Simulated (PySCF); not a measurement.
**CH8O2Si2 (SMILES CO[SiH2]O[SiH3]) at 5 levels**

We compute a comparison of 5 runs (BLYP/cc-pVDZ, CAM-B3LYP/cc-pVDZ, M06-2X/cc-pVDZ, M06-L/cc-pVDZ, wB97X/cc-pVDZ) of CH8O2Si2. The job is set up through a Python script.

The calculation is run with PySCF 2.14.0.

## 1. The system as given

The species is CH8O2Si2 (13 atoms), meant as a singlet with charge 0. As SMILES, `CO[SiH2]O[SiH3]`. One bond was lengthened or shortened from a relaxed shape.

Bond lengths: C1–O2 1.410 Å, O2–Si3 1.632 Å, Si3–O4 1.632 Å, O4–Si5 1.882 Å, C1–H6 1.091 Å, C1–H7 1.096 Å, C1–H8 1.095 Å, Si3–H9 1.479 Å, Si3–H10 1.484 Å, Si5–H11 1.483 Å, Si5–H12 1.487 Å, Si5–H13 1.486 Å. Some angles: C1–O2–Si3 123.9°, O2–Si3–O4 112.2°, Si3–O4–Si5 144.4°, O2–C1–H6 108.4°, O2–C1–H7 111.7°, O2–C1–H8 111.0°, O2–Si3–H9 105.4°, O2–Si3–H10 110.1°, O4–Si3–H9 110.2°, O4–Si3–H10 106.0°.

## 2. A single-point energy at BLYP/cc-pVDZ (run 1)

Input file input.xyz:

```xyz
13
CH8O2Si2
C     -1.138889    -0.666134     1.909984
O     -0.104089    -1.280334     1.174784
Si     1.257011    -0.512334     0.702984
O      0.956711     0.650566    -0.402216
Si     0.200600     0.997400    -2.090500
H     -1.762589    -1.448634     2.344984
H     -0.744389    -0.044134     2.722084
H     -1.762889    -0.041234     1.263084
H      2.118211    -1.562434     0.117684
H      1.883911     0.173466     1.859984
H      0.728600     2.293900    -2.579800
H      0.554700    -0.080200    -3.051400
H     -1.278900     1.078100    -1.975300
```

Input file input.py:

```python
from pyscf import gto, dft

molecule = gto.M(
    atom='input.xyz',
    basis='cc-pvdz',
    max_memory=1860,
    spin=0,
    charge=0,
    verbose=4,
)

ks = dft.RKS(molecule, xc='blyp')
ks.conv_tol = 1e-10
ks.grids.level = 5
ks.kernel()
if not ks.converged:
    ks = ks.newton().run(ks.mo_coeff, ks.mo_occ)

e_final = ks.e_tot
print('E(%s) = %.9f' % ('BLYP', e_final))
```

Command:

```
OMP_NUM_THREADS=1 python input.py
```

Log:

```text
PySCF version 2.14.0

[... 87 lines left out ...]
converged SCF energy = -772.34465536187
E(BLYP) = -772.344655362
```

Wall time 91 s (1 thread of Intel Xeon at 2.50GHz (Skylake/Cascade Lake), shared host); peak memory 0.67 GiB.

## 3. The energy at CAM-B3LYP/cc-pVDZ (run 2)

Input file start.xyz:

```xyz
13
CH8O2Si2
C     -1.138889    -0.666134     1.909984
O     -0.104089    -1.280334     1.174784
Si     1.257011    -0.512334     0.702984
O      0.956711     0.650566    -0.402216
Si     0.200600     0.997400    -2.090500
H     -1.762589    -1.448634     2.344984
H     -0.744389    -0.044134     2.722084
H     -1.762889    -0.041234     1.263084
H      2.118211    -1.562434     0.117684
H      1.883911     0.173466     1.859984
H      0.728600     2.293900    -2.579800
H      0.554700    -0.080200    -3.051400
H     -1.278900     1.078100    -1.975300
```

Input file run.py:

```python
from pyscf import gto, dft

molecule = gto.M(
    atom='start.xyz',
    basis='cc-pvdz',
    verbose=3,
    max_memory=1860,
)

mf = dft.RKS(molecule)
mf.xc = 'cam-b3lyp'
mf.conv_tol = 1e-10
mf.grids.level = 5
mf.kernel()
if not mf.converged:
    mf = mf.newton().run(mf.mo_coeff, mf.mo_occ)

e_tot = mf.e_tot
print(f'total energy: {e_tot:.8f} hartree')
```

Command:

```
OMP_NUM_THREADS=1 python run.py
```

Log:

```text
converged SCF energy = -772.355808910495
total energy: -772.35580891 hartree
```

Wall time 2.8 min (1 thread of Intel Xeon at 2.50GHz (Skylake/Cascade Lake), shared host); peak memory 0.67 GiB.

Runs 3 to 4 aren't shown in full; the table further down has their settings and results.

## 4. A single-point energy at wB97X/cc-pVDZ (run 5)

Input file job.py:

```python
from pyscf import gto, dft

mol = gto.M(
    atom='''
C       -1.138889      -0.666134       1.909984
O       -0.104089      -1.280334       1.174784
Si       1.257011      -0.512334       0.702984
O        0.956711       0.650566      -0.402216
Si       0.200600       0.997400      -2.090500
H       -1.762589      -1.448634       2.344984
H       -0.744389      -0.044134       2.722084
H       -1.762889      -0.041234       1.263084
H        2.118211      -1.562434       0.117684
H        1.883911       0.173466       1.859984
H        0.728600       2.293900      -2.579800
H        0.554700      -0.080200      -3.051400
H       -1.278900       1.078100      -1.975300
''',
    verbose=3,
    max_memory=1860,
    spin=0,
    basis='cc-pvdz',
)

calc0 = dft.RKS(mol)
calc0.xc = 'wb97x'
calc0.grids.level = 5
calc0.conv_tol = 1e-10
calc0.kernel()
if not calc0.converged:
    calc0 = calc0.newton().run(calc0.mo_coeff, calc0.mo_occ)

e_tot = calc0.e_tot
print(f'total energy: {e_tot:.8f} hartree')
```

Command:

```
OMP_NUM_THREADS=1 python job.py
```

Log:

```text
converged SCF energy = -772.360751769129
total energy: -772.36075177 hartree
```

It took 2.7 min on 1 thread of Intel Xeon at 2.50GHz (Skylake/Cascade Lake), shared host; peak memory 0.67 GiB.

## 5. All runs side by side

```csv
run,level,energy (Eh),dipole moment (D),HOMO energy (eV),LUMO energy (eV),wall time
1,BLYP/cc-pVDZ,-772.344655,1.70,-6.27,-1.00,91 s
2,CAM-B3LYP/cc-pVDZ,-772.355809,1.81,-9.40,0.90,2.8 min
3,M06-2X/cc-pVDZ,-772.296350,1.84,-9.43,0.73,2.3 min
4,M06-L/cc-pVDZ,-772.397662,1.74,-6.68,-0.60,2.6 min
5,wB97X/cc-pVDZ,-772.360752,1.82,-10.42,1.94,2.7 min
```

## 6. Summary of results

```
            quantity          value
 run 5: total energy  -772.36075 Eh
run 5: dipole moment         1.82 D
  run 5: HOMO energy      -10.42 eV
  run 5: LUMO energy        1.94 eV
run 5: HOMO–LUMO gap       12.36 eV
```

The dipole moment (its size) runs from 1.70 D (BLYP/cc-pVDZ) to 1.84 D (M06-2X/cc-pVDZ). The HOMO–LUMO gap runs from 5.27 eV (BLYP/cc-pVDZ) to 12.36 eV (wB97X/cc-pVDZ). Totals of different functionals can't be ranked against each other. All runs together took 12 min, the longest 2.8 min.
